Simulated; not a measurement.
# HF (hydrogen fluoride): r2SCAN/3-21G

Aim: the electronic atomisation energy of HF (hydrogen fluoride) at r2SCAN/3-21G, from 3 runs. 

The calculation is run with an electronic-structure code.

57 further runs of the same task are left out: 1 that didn't finish, 56 set aside as unsound or not needed.

## Step 1: The system as given

HF has 2 atoms, charge 0, and is taken as a singlet. As SMILES, `F`. Geometry: relaxed at PBE0-D4/def2-TZVP.

Bond lengths: F1–H2 0.920 Å.

## Step 2: A single-point energy at r2SCAN/3-21G

The input, run.yaml:

```yaml
crystal:
  periodic: [false, false, false]
  atoms:
    - {symbol: F, position_ang: [-0.390000, 0.144600, -0.196400]}
    - {symbol: H, position_ang: [0.390000, -0.144600, 0.196400]}
basis:
  gaussian:
    orbitals: 3-21G.json
hamiltonian:
  xc: {name: r2SCAN}
accuracy: high
```

The basis set 3-21G is read from a file made from the Basis Set Exchange's data (not shown).

Command:

```console
dft run run.yaml --threads 1 --pin off --max-ram 2610MiB --events-out events.jsonl --progress --plain --runs-dir runs
```

The log of the run:

```text
Warning: RAYON_NUM_THREADS=1 ignored (pool sized by the plan → 1); use --threads N
Functional definition: r2SCAN
  name "r2SCAN"
  parameter k0 = 0.174
  parameter k1 = 0.065
  parameter a1 = 4.9479
  exchange = r2scan_x(k0 = k0, k1 = k1, a1 = a1)
  correlation = r2scan_c
151 factors; integrals over basis functions are off by at most 4.4e-9 eV
mean field evaluation 1: about -2715.2305 eV, gradient 2.7e1 eV
mean field evaluation 2: about -2714.9678 eV, gradient 3.1e1 eV
mean field evaluation 4: about -2716.1986 eV, gradient 1.2e-1 eV
mean field evaluation 8: about -2716.1974 eV, gradient 8.5e-4 eV
mean field -2716.19742747 eV, -99.8184143548 hartree, gradient 6.1e-8 eV, S^2 0.000000; 0 other end points of the search recorded, 0 dependent functions left out
reference -2716.19742765 eV, -99.8184143613 hartree; 5, 5 occupied and 6, 6 virtual orbitals, 151 factors
Total energy: -2716.19742765 eV, -99.8184143613 hartree
```

Run time: 0.58 s. Hardware: 1 thread of Arm Neoverse V2, shared host.

## Step 3: The F atom at the same level

The input, input.yaml:

```yaml
crystal:
  periodic: [false, false, false]
  atoms:
    - symbol: F
      position_ang: [0.000000, 0.000000, 0.000000]
basis:
  gaussian:
    orbitals: 3-21G.json
magnetization:
  spin_polarized: true
  initial_magnetization: 1
hamiltonian:
  xc: r2scan
accuracy: high
```

The basis set 3-21G is read from a file made from the Basis Set Exchange's data (not shown).

Run the same way, it converges to -99.14039 Eh (log not shown).

## Step 4: The H atom

The input, molecule.yaml:

```yaml
crystal:
  periodic: [false, false, false]
  atoms:
    - symbol: H
      position_ang: [0.000000, 0.000000, 0.000000]
basis:
  gaussian: {orbitals: 3-21G.json}
magnetization: {spin_polarized: true, initial_magnetization: 1}
hamiltonian: {xc: r2scan}
accuracy: high
```

The basis set 3-21G is read from a file made from the Basis Set Exchange's data (not shown).

Command:

```console
dft run molecule.yaml --threads 1 --pin off --max-ram 2610MiB --events-out events.jsonl --progress --plain --runs-dir runs
```

The log of the run:

```text
Warning: RAYON_NUM_THREADS=1 ignored (pool sized by the plan → 1); use --threads N
[... 7 set-up lines as earlier in the session ...]
3 factors; integrals over basis functions are off by at most 1.3e-8 eV
mean field evaluation 1: about -13.4874 eV, gradient 1.6e-1 eV
mean field evaluation 2: about -13.4865 eV, gradient 1.4e-1 eV
mean field evaluation 4: about -13.4867 eV, gradient 2.7e-3 eV
mean field evaluation 8: about -13.4867 eV, gradient 4.9e-8 eV
mean field -13.48670985 eV, -0.4956274453 hartree, gradient 4.9e-8 eV, S^2 0.750000; 0 other end points of the search recorded, 0 dependent functions left out
reference -13.48671022 eV, -0.4956274591 hartree; 1, 0 occupied and 1, 2 virtual orbitals, 3 factors
Total energy: -13.48671022 eV, -0.4956274591 hartree
```

Run time: 0.34 s. Hardware: 1 thread of Arm Neoverse V2, shared host.

## Step 5: Summary of results

Level: r2SCAN/3-21G.

| quantity | value |
| --- | --- |
| molecule: total energy | -99.81841 Eh |
| F atom: total energy | -99.14039 Eh |
| F atom: ⟨S²⟩ | 0.750 |
| H atom: total energy | -0.49563 Eh |
| H atom: ⟨S²⟩ | 0.750 |
| electronic atomisation energy | 4.963 eV |

Taking the molecule apart into free atoms costs 4.96 eV (479 kJ/mol), before zero-point energy and without spin-orbit coupling. The basis has no polarisation functions, which makes bonds too weak.
